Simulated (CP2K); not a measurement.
# C2H8N2Si (SMILES C1NC[SiH2]N1) at GFN2-xTB

What is the energy change on altering one bond length of C2H8N2Si at GFN2-xTB? 

The calculation is run with CP2K 2026.2.

4 further runs of the same task are left out: 2 that didn't finish, 2 set aside as unsound or not needed.

## 1. Starting point

C2H8N2Si: 13 atoms, total charge 0, spin state singlet. As SMILES, `C1NC[SiH2]N1`. The shape comes from a force field and isn't a relaxed structure. This is one conformer, not always the lowest.

Bond lengths: C1–N2 1.417 Å, N2–C3 1.463 Å, C3–Si4 1.871 Å, C1–N5 1.470 Å, Si4–N5 1.794 Å, C1–H6 1.172 Å, C1–H7 1.071 Å, N2–H8 1.001 Å, C3–H9 1.101 Å, C3–H10 1.135 Å, Si4–H11 1.504 Å, Si4–H12 1.432 Å, N5–H13 1.034 Å. Some angles: C1–N2–C3 106.1°, N2–C1–N5 109.4°, N2–C3–Si4 106.2°, C3–Si4–N5 90.2°, C1–N5–Si4 107.0°, C1–N2–H8 112.6°, C3–N2–H8 110.2°, N2–C1–H6 109.1°, N2–C1–H7 113.4°, N5–C1–H6 107.3°.

## 2. Energy and gradient at GFN2-xTB

qs.inp

```
&FORCE_EVAL
 METHOD QUICKSTEP
 &DFT
  CHARGE 0
  MULTIPLICITY 1
  &QS
   METHOD XTB
   EPS_DEFAULT 1.0E-10
   &XTB
    GFN_TYPE TBLITE
    &TBLITE
     METHOD GFN2
    &END TBLITE
    CHECK_ATOMIC_CHARGES F
   &END XTB
  &END QS
  &POISSON
   PERIODIC NONE
   POISSON_SOLVER ANALYTIC
  &END POISSON
  &SCF
   SCF_GUESS ATOMIC
   EPS_SCF 1.0E-06
   MAX_SCF 150
   ADDED_MOS 2
   &DIAGONALIZATION
    ALGORITHM STANDARD
   &END DIAGONALIZATION
   &MIXING
    METHOD DIRECT_P_MIXING
    ALPHA 0.4
   &END MIXING
  &END SCF
  &PRINT
   &MOMENTS
    PERIODIC F
    REFERENCE COM
    MAX_MOMENT 1
   &END MOMENTS
   &MO ON
    ENERGIES T
    OCCUPATION_NUMBERS T
    NDIGITS 6
    &EACH
     QS_SCF 0
    &END EACH
    ADD_LAST NUMERIC
   &END MO
   &HIRSHFELD OFF
   &END HIRSHFELD
  &END PRINT
 &END DFT
 &SUBSYS
  &CELL
   ABC [angstrom] 19.8 19.4 20
   PERIODIC NONE
  &END CELL
  &COORD
   C     -1.184200     0.452800     0.224400
   N     -0.061700     0.646800     1.068000
   C      0.888400    -0.412100     0.728500
   Si     0.805600    -0.610500    -1.130200
   N     -0.731300     0.313600    -1.167300
   H     -1.871400     1.401000     0.274700
   H     -1.807800    -0.364200     0.526900
   H     -0.297600     0.600200     2.039200
   H      0.661300    -1.325600     1.300500
   H      1.932500    -0.107500     1.054600
   H      0.414800    -2.011000    -1.515600
   H      1.757500     0.109100    -1.922200
   H     -0.485800     1.272700    -1.466800
  &END COORD
  &TOPOLOGY
   &CENTER_COORDINATES
   &END CENTER_COORDINATES
  &END TOPOLOGY
 &END SUBSYS
 &PRINT
  &FORCES ON
  &END FORCES
 &END PRINT
&END FORCE_EVAL

&GLOBAL
 PROJECT_NAME qs
 RUN_TYPE ENERGY_FORCE
 PRINT_LEVEL MEDIUM
&END GLOBAL
```

On the command line:

```sh
$ OMP_NUM_THREADS=1 cp2k.psmp qs.inp > qs.out
```

The log of the run:

```text
CP2K| version string:                                       CP2K version 2026.2
[...]
 GLOBAL| Method name                                                        CP2K
[...]
 GLOBAL| Run type                                                   ENERGY_FORCE
[...]
                             - Atoms:                                         13
[...]
                             - Spherical basis functions:                     33
[...]
 Number of electrons:                                                         30
[...]
  *** SCF run converged in    21 steps ***
[...]
  Fermi energy:                                                -0.22878236367496
[...]
 TB_DIPOLE| Moment [Debye]          1.16183371      -0.50867460      -0.75603268
 TB_DIPOLE| Derivative [a.u.]       0.00000000       0.00000000       0.00000000
[...]
 ENERGY| Total FORCE_EVAL ( QS ) energy [hartree]            -15.919348606519126
 FORCES| Atomic forces [hartree/bohr]
 FORCES|   Atom     x               y               z               |f|
 FORCES|      1 -2.73690154E-02  4.63326892E-02 -2.18324695E-02   5.80726942E-02
 FORCES|      2  2.37721702E-02 -2.88540404E-03 -8.00009098E-03   2.52476353E-02
 FORCES|      3  3.20578153E-02  2.99458480E-03  3.03030700E-02   4.42147839E-02
 FORCES|      4 -3.86130847E-02 -8.42513512E-03 -7.72196835E-03   4.02688714E-02
 FORCES|      5  1.49365986E-02  1.13707497E-02  8.24581554E-03   2.05033997E-02
 FORCES|      6  1.87176113E-02 -2.52931974E-02  1.77072432E-05   3.14657770E-02
 FORCES|      7 -7.83507069E-03 -1.90248365E-02 -2.00416909E-03   2.06724316E-02
 FORCES|      8 -3.84418390E-03  1.57052525E-03  1.09615159E-02   1.17217375E-02
 FORCES|      9  1.25767535E-03 -1.80743331E-03 -4.58736994E-03   5.08846985E-03
 FORCES|     10 -2.01010943E-02 -2.92447225E-03 -1.90106336E-03   2.04014845E-02
 FORCES|     11  6.78447527E-03  1.14143562E-02  1.86244087E-03   1.34084047E-02
 FORCES|     12  9.62880488E-03  1.00648144E-03 -4.72648711E-03   1.07734195E-02
 FORCES|     13 -9.39270206E-03 -1.43289080E-02 -6.16931192E-04   1.71441261E-02
[...]
```

It took 1.4 s on 1 thread of AMD EPYC 7R43 (Zen 3), shared host; peak memory 0.18 GiB.

## 3. The distorted shape, same level

molecule.inp

```
&GLOBAL
 PROJECT molecule
 RUN_TYPE ENERGY_FORCE
 PRINT_LEVEL MEDIUM
&END

&FORCE_EVAL
 METHOD QUICKSTEP
 &DFT
  CHARGE 0
  MULTIPLICITY 1
  &QS
   METHOD XTB
   EPS_DEFAULT 1.0E-10
   &XTB
    GFN_TYPE TBLITE
    &TBLITE
     METHOD GFN2
    &END
    CHECK_ATOMIC_CHARGES F
   &END
  &END
  &POISSON
   PERIODIC NONE
   POISSON_SOLVER ANALYTIC
  &END
  &SCF
   SCF_GUESS ATOMIC
   EPS_SCF 1.0E-06
   MAX_SCF 150
   ADDED_MOS 2
   &DIAGONALIZATION
    ALGORITHM STANDARD
   &END
   &MIXING
    METHOD DIRECT_P_MIXING
    ALPHA 0.4
   &END
  &END
  &PRINT
   &MOMENTS
    PERIODIC F
    REFERENCE COM
    MAX_MOMENT 1
   &END
   &MO ON
    ENERGIES T
    OCCUPATION_NUMBERS T
    NDIGITS 6
    &EACH
     QS_SCF 0
    &END
    ADD_LAST NUMERIC
   &END
   &HIRSHFELD OFF
   &END
  &END
 &END
 &SUBSYS
  &CELL
   ABC [angstrom] 19.8 19.4 20.5
   PERIODIC NONE
  &END
  &COORD
   C     -1.042669     0.480758    -0.358282
   N      0.079831     0.674758     0.485318
   C      1.029931    -0.384142     0.145818
   Si     0.947131    -0.582542    -1.712882
   N     -0.589769     0.341558    -1.749982
   H     -1.729869     1.428958    -0.307982
   H     -1.666269    -0.336242    -0.055782
   H     -0.297600     0.600200     2.039200
   H      0.802831    -1.297642     0.717818
   H      2.074031    -0.079542     0.471918
   H      0.556331    -1.983042    -2.098282
   H      1.899031     0.137058    -2.504882
   H     -0.344269     1.300658    -2.049482
  &END
  &TOPOLOGY
   &CENTER_COORDINATES
   &END
  &END
 &END
 &PRINT
  &FORCES ON
  &END
 &END
&END
```

On the command line:

```sh
$ OMP_NUM_THREADS=1 cp2k.psmp molecule.inp > molecule.out
```

The log of the run:

```text
CP2K| version string:                                       CP2K version 2026.2
[...]
 GLOBAL| Method name                                                        CP2K
[...]
 GLOBAL| Run type                                                   ENERGY_FORCE
[...]
                             - Atoms:                                         13
[...]
                             - Spherical basis functions:                     33
[...]
 Number of electrons:                                                         30
[...]
  *** SCF run converged in    21 steps ***
[...]
  Fermi energy:                                                -0.29287085271850
[...]
 TB_DIPOLE| Moment [Debye]          1.30062436      -0.78798912      -1.65712484
 TB_DIPOLE| Derivative [a.u.]       0.00000000       0.00000000       0.00000000
[...]
 ENERGY| Total FORCE_EVAL ( QS ) energy [hartree]            -15.842929847456588
 FORCES| Atomic forces [hartree/bohr]
 FORCES|   Atom     x               y               z               |f|
 FORCES|      1 -3.06135999E-02  4.34512624E-02 -8.95094457E-03   5.39010585E-02
 FORCES|      2  1.24597510E-02 -5.02082943E-03  5.41693173E-02   5.58101161E-02
 FORCES|      3  2.49836963E-02  6.32567758E-03  4.15061665E-02   4.88565363E-02
 FORCES|      4 -3.71247035E-02 -9.87204556E-03 -8.78400608E-03   3.94063403E-02
 FORCES|      5  1.64916532E-02  1.34277959E-02  1.02304376E-02   2.35996225E-02
 FORCES|      6  1.91894308E-02 -2.54959984E-02  3.70064260E-04   3.19126485E-02
 FORCES|      7 -7.69317220E-03 -1.82448840E-02 -2.57161823E-03   1.99668202E-02
 FORCES|      8  1.43167010E-02  4.29448105E-04 -7.41928834E-02   7.55627971E-02
 FORCES|      9  1.77358411E-03 -1.15135075E-03 -6.93658010E-03   7.25171377E-03
 FORCES|     10 -2.04645189E-02 -2.74773992E-03 -1.43613156E-03   2.06980454E-02
 FORCES|     11  6.71634479E-03  1.16718040E-02  1.96533237E-03   1.36089245E-02
 FORCES|     12  9.48539642E-03  1.20006602E-03 -4.36594960E-03   1.05106812E-02
 FORCES|     13 -9.52056308E-03 -1.39732059E-02 -1.00320442E-03   1.69380643E-02
[...]
```

It took 1.4 s on 1 thread of AMD EPYC 7R43 (Zen 3), shared host; peak memory 0.18 GiB.

## 4. Results

At GFN2-xTB:

| quantity | value |
| --- | --- |
| first shape: total energy | -15.91935 Eh |
| first shape: dipole moment (from atomic charges alone) | 1.48 D |
| first shape: HOMO energy | -9.66 eV |
| first shape: LUMO energy | -5.33 eV |
| first shape: HOMO–LUMO gap | 4.33 eV |
| first shape: largest force on an atom | 2.986 eV/Å |
| distorted shape: total energy | -15.84293 Eh |
| distorted shape: dipole moment (from atomic charges alone) | 2.25 D |
| distorted shape: HOMO energy | -9.77 eV |
| distorted shape: LUMO energy | -7.07 eV |
| distorted shape: HOMO–LUMO gap | 2.69 eV |
| distorted shape: largest force on an atom | 3.886 eV/Å |
| energy change with the N2–H8 bond stretched from 1.001 to 1.601 Å | 2.079 eV |

**Reading.** One bond (distorted shape) is far stretched, which a spin-restricted single reference describes badly. With the N2–H8 bond stretched from 1.001 to 1.601 Å the energy rises by 2.08 eV (201 kJ/mol). The first shape isn't relaxed at this level, so the change isn't measured from a minimum. A restricted reference can't describe the breaking bond well at this length. The largest force (first shape) is 2.99 eV/Å: the shape isn't a stationary point for this species at this level. The dipole (first shape) comes from point charges on the atoms alone, without atomic dipoles, so it is partial. The dipole (distorted shape) comes from point charges on the atoms alone, without atomic dipoles, so it is partial.
